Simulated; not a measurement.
# C2H4AlCl (SMILES C=[CH][AlH][Cl]) at CCSD(T)/def2-SVP

What is the vertical singlet–triplet gap of C2H4AlCl at CCSD(T)/def2-SVP? 

The calculation is run with an electronic-structure code.

55 further runs of the same task are left out: 55 set aside as unsound or not needed. Runs told in other sessions of the task aren't counted.

## 1. The molecule

The species is C2H4AlCl (8 atoms), meant as a singlet with charge 0. SMILES: `C=[CH][AlH][Cl]`. The shape is that of a PBE0-D4/def2-TZVP optimisation. This is one conformer, not always the lowest.

Bond lengths: C1–C2 1.335 Å, C2–Al3 1.929 Å, Al3–Cl4 2.104 Å, C1–H5 1.088 Å, C1–H6 1.088 Å, C2–H7 1.090 Å, Al3–H8 1.576 Å. Angles: C1–C2–Al3 121.5°, C2–Al3–Cl4 116.6°, C1–C2–H7 117.1°, Al3–C2–H7 121.4°, C2–C1–H5 121.8°, C2–C1–H6 122.6°, C2–Al3–H8 125.7°, Cl4–Al3–H8 117.6°, H5–C1–H6 115.6°.

## 2. A single-point energy at CCSD(T)/def2-SVP

Contents of in.yaml:

```yaml
basis:
  gaussian:
    orbitals: def2-SVP
crystal:
  periodic: [false, false, false]
  atoms:
    - {symbol: C, position_ang: [-0.360500, 1.303800, -0.310600]}
    - {symbol: C, position_ang: [0.455600, 0.478900, 0.350300]}
    - {symbol: Al, position_ang: [0.279600, -1.437300, 0.212700]}
    - {symbol: Cl, position_ang: [-1.264200, -2.156100, -1.022900]}
    - {symbol: H, position_ang: [-1.156200, 0.930300, -0.951000]}
    - {symbol: H, position_ang: [-0.276800, 2.387000, -0.246600]}
    - {symbol: H, position_ang: [1.226800, 0.936000, 0.970800]}
    - {symbol: H, position_ang: [1.187800, -2.499800, 0.941600]}
correlation:
  method: ccsd_t
  frozen_orbitals: {Al: 5, C: 1, Cl: 5, H: 0}
accuracy: high
scf:
  omitted_lower_state_checks: [cluster_reference, increment]
```

Launch:

```bash
$ dft run in.yaml --threads 1 --pin off --max-ram 3480MiB --events-out events.jsonl --progress --plain --runs-dir runs
```

The log of the run:

```text
Warning: RAYON_NUM_THREADS=1 ignored (pool sized by the plan → 1); use --threads N
Functional definition: HF
  name "HF"
  exchange = exact_x
  correlation = 0
these checks for a lower state are left out or cut short: cluster_reference, increment
1846 factors; integrals over basis functions are off by at most 6.7e-9 eV
mean field evaluation 1: about -21202.7043 eV, gradient 2.4e1 eV
mean field evaluation 2: about -21202.7119 eV, gradient 2.4e1 eV
mean field evaluation 4: about -21204.6121 eV, gradient 2.2e0 eV
mean field evaluation 8: about -21204.6316 eV, gradient 1.2e-1 eV
mean field -21204.63163062 eV, -779.2558394098 hartree, gradient 2.8e-8 eV, S^2 0.000000; 0 other end points of the search recorded, 0 dependent functions left out
12 core orbitals not correlated: weight in the atoms' cores, before any rotation towards them, 1.000 or more for the frozen orbitals, at most 0.000 for the correlated occupied ones
reference -21204.63163062 eV, -779.2558394098 hartree; 11, 11 occupied and 61, 61 virtual orbitals, 1846 factors
second order -12.38841787 eV of doubles, -0.00000000 eV of singles
cycle   1  -13.18927233 eV  change   -8.0e-1 eV  update   8.0e-2
cycle   2  -13.56226595 eV  change   -3.7e-1 eV  update   2.7e-2
cycle   3  -13.62194123 eV  change   -6.0e-2 eV  update   1.1e-2
cycle   4  -13.62089225 eV  change    1.0e-3 eV  update   3.4e-3
cycle   5  -13.62101815 eV  change   -1.3e-4 eV  update   1.1e-3
cycle   6  -13.62100048 eV  change    1.8e-5 eV  update   3.6e-4
cycle   7  -13.62104612 eV  change   -4.6e-5 eV  update   1.1e-4
cycle   8  -13.62107634 eV  change   -3.0e-5 eV  update   4.1e-5
cycle   9  -13.62106585 eV  change    1.0e-5 eV  update   1.2e-5
cycle  10  -13.62106024 eV  change    5.6e-6 eV  update   3.7e-6
cycle  11  -13.62106139 eV  change   -1.1e-6 eV  update   1.2e-6
cycle  12  -13.62106132 eV  change    7.3e-8 eV  update   3.8e-7
cycle  13  -13.62106174 eV  change   -4.2e-7 eV  update   1.4e-7
cycle  14  -13.62106185 eV  change   -1.1e-7 eV  update   5.6e-8
cycle  15  -13.62106183 eV  change    2.6e-8 eV  update   3.0e-8
cycle  16  -13.62106183 eV  change   -5.4e-9 eV  update   2.1e-8
cycle  17  -13.62106161 eV  change    2.2e-7 eV  update   1.7e-7
cycle  18  -13.62106160 eV  change    1.2e-8 eV  update   5.5e-8
cycle  19  -13.62106155 eV  change    5.3e-8 eV  update   2.1e-8
cycle  20  -13.62106153 eV  change    1.5e-8 eV  update   8.0e-9
cycle  21  -13.62106153 eV  change    2.2e-9 eV  update   2.5e-9
cycle  22  -13.62106153 eV  change    1.4e-9 eV  update  8.7e-10
perturbative correction -0.41148146 eV, -0.0151216649 hartree
Total energy: -21218.66417362 eV, -779.7715258532 hartree
Checks for a lower state left out: cluster_reference, increment
```

It took 25 s on 1 thread of Arm Neoverse N1, shared host; peak memory 0.41 GiB.

## 3. The triplet, same level

Contents of molecule.yaml:

```yaml
crystal:
  periodic: [false, false, false]
  atoms:
    - {symbol: C, position_ang: [-0.360500, 1.303800, -0.310600]}
    - {symbol: C, position_ang: [0.455600, 0.478900, 0.350300]}
    - {symbol: Al, position_ang: [0.279600, -1.437300, 0.212700]}
    - {symbol: Cl, position_ang: [-1.264200, -2.156100, -1.022900]}
    - {symbol: H, position_ang: [-1.156200, 0.930300, -0.951000]}
    - {symbol: H, position_ang: [-0.276800, 2.387000, -0.246600]}
    - {symbol: H, position_ang: [1.226800, 0.936000, 0.970800]}
    - {symbol: H, position_ang: [1.187800, -2.499800, 0.941600]}
basis:
  gaussian:
    orbitals: def2-SVP
magnetization:
  spin_polarized: true
  initial_magnetization: 2
correlation:
  method: ccsd_t
  frozen_orbitals: {Al: 5, C: 1, Cl: 5, H: 0}
accuracy: high
scf:
  omitted_lower_state_checks: [cluster_reference, increment]
```

Launch:

```bash
$ dft run molecule.yaml --threads 1 --pin off --max-ram 3480MiB --events-out events.jsonl --progress --plain --runs-dir runs
```

The log of the run:

```text
Warning: RAYON_NUM_THREADS=1 ignored (pool sized by the plan → 1); use --threads N
[... 4 set-up lines as earlier in the session ...]
these checks for a lower state are left out or cut short: cluster_reference, increment
1846 factors; integrals over basis functions are off by at most 6.7e-9 eV
mean field evaluation 1: about -21195.5782 eV, gradient 2.1e1 eV
mean field evaluation 2: about -21195.5864 eV, gradient 2.1e1 eV
mean field evaluation 4: about -21199.1035 eV, gradient 3.2e0 eV
mean field evaluation 8: about -21199.4704 eV, gradient 2.7e-1 eV
mean field evaluation 16: about -21199.4741 eV, gradient 1.5e-2 eV
mean field evaluation 32: about -21197.3959 eV, gradient 2.3e0 eV
mean field evaluation 64: about -21199.4741 eV, gradient 3.0e-5 eV
mean field -21201.48328038 eV, -779.1401396724 hartree, gradient 1.6e-8 eV, S^2 2.015381; 3 other end points of the search recorded, 0 dependent functions left out
12 core orbitals not correlated: weight in the atoms' cores, before any rotation towards them, 1.000 or more for the frozen orbitals, at most 0.000 for the correlated occupied ones
reference -21201.48328038 eV, -779.1401396724 hartree; 12, 10 occupied and 60, 62 virtual orbitals, 1846 factors
second order -11.21722435 eV of doubles, -0.00000000 eV of singles
cycle   1  -12.26127766 eV  change    -1.0e0 eV  update   7.3e-2
cycle   2  -12.60683981 eV  change   -3.5e-1 eV  update   2.6e-2
cycle   3  -12.65125184 eV  change   -4.4e-2 eV  update   1.3e-2
cycle   4  -12.64985548 eV  change    1.4e-3 eV  update   6.3e-3
cycle   5  -12.64889246 eV  change    9.6e-4 eV  update   2.9e-3
cycle   6  -12.64958598 eV  change   -6.9e-4 eV  update   1.2e-3
cycle   7  -12.64968474 eV  change   -9.9e-5 eV  update   5.4e-4
cycle   8  -12.64963205 eV  change    5.3e-5 eV  update   2.1e-4
cycle   9  -12.64959354 eV  change    3.9e-5 eV  update   1.0e-4
cycle  10  -12.64956411 eV  change    2.9e-5 eV  update   4.3e-5
cycle  11  -12.64957147 eV  change   -7.4e-6 eV  update   2.1e-5
cycle  12  -12.64956651 eV  change    5.0e-6 eV  update   9.2e-6
cycle  13  -12.64956715 eV  change   -6.4e-7 eV  update   4.6e-6
cycle  14  -12.64956571 eV  change    1.4e-6 eV  update   2.7e-6
cycle  15  -12.64956500 eV  change    7.1e-7 eV  update   1.8e-6
cycle  16  -12.64956499 eV  change    1.2e-8 eV  update   1.4e-6
cycle  17  -12.64956557 eV  change   -5.8e-7 eV  update   9.9e-7
cycle  18  -12.64956569 eV  change   -1.2e-7 eV  update   5.9e-7
cycle  19  -12.64956554 eV  change    1.5e-7 eV  update   2.9e-7
cycle  20  -12.64956544 eV  change    9.5e-8 eV  update   1.3e-7
cycle  21  -12.64956543 eV  change    8.7e-9 eV  update   6.2e-8
cycle  22  -12.64956544 eV  change   -5.6e-9 eV  update   3.3e-8
cycle  23  -12.64956544 eV  change   -1.5e-9 eV  update   2.1e-8
cycle  24  -12.64956544 eV  change    3.4e-9 eV  update   8.2e-8
cycle  25  -12.64956545 eV  change   -7.1e-9 eV  update   2.0e-8
cycle  26  -12.64956545 eV  change   -2.6e-9 eV  update   5.5e-9
cycle  27  -12.64956545 eV  change   -1.2e-9 eV  update   2.2e-9
perturbative correction -0.29306567 eV, -0.0107699648 hartree
Total energy: -21214.42591150 eV, -779.6157725933 hartree
Checks for a lower state left out: cluster_reference, increment
```

Run time: 88 s. Hardware: 1 thread of Arm Neoverse N1, shared host; peak memory 0.77 GiB.

## 4. What came out

Level: CCSD(T)/def2-SVP, 12 core orbitals frozen.

| quantity | value |
| --- | --- |
| singlet: total energy | -779.77153 Eh |
| singlet: correlation energy (12 core orbitals frozen) | -515.7 mEh |
| singlet: (T) correction | -15.12 mEh |
| singlet: T1 diagnostic | 0.011 |
| triplet: total energy | -779.61577 Eh |
| triplet: correlation energy (12 core orbitals frozen) | -475.6 mEh |
| triplet: (T) correction | -10.77 mEh |
| triplet: ⟨S²⟩ of the reference determinant | 2.015 |
| triplet: T1 diagnostic | 0.013 |
| vertical energy of the triplet above the singlet | 4.238 eV |

In words: At this shape the triplet lies 4.24 eV (98 kcal/mol) above the singlet. The triples (singlet) make up 2.9 % of the correlation energy. The triples (triplet) make up 2.3 % of the correlation energy.
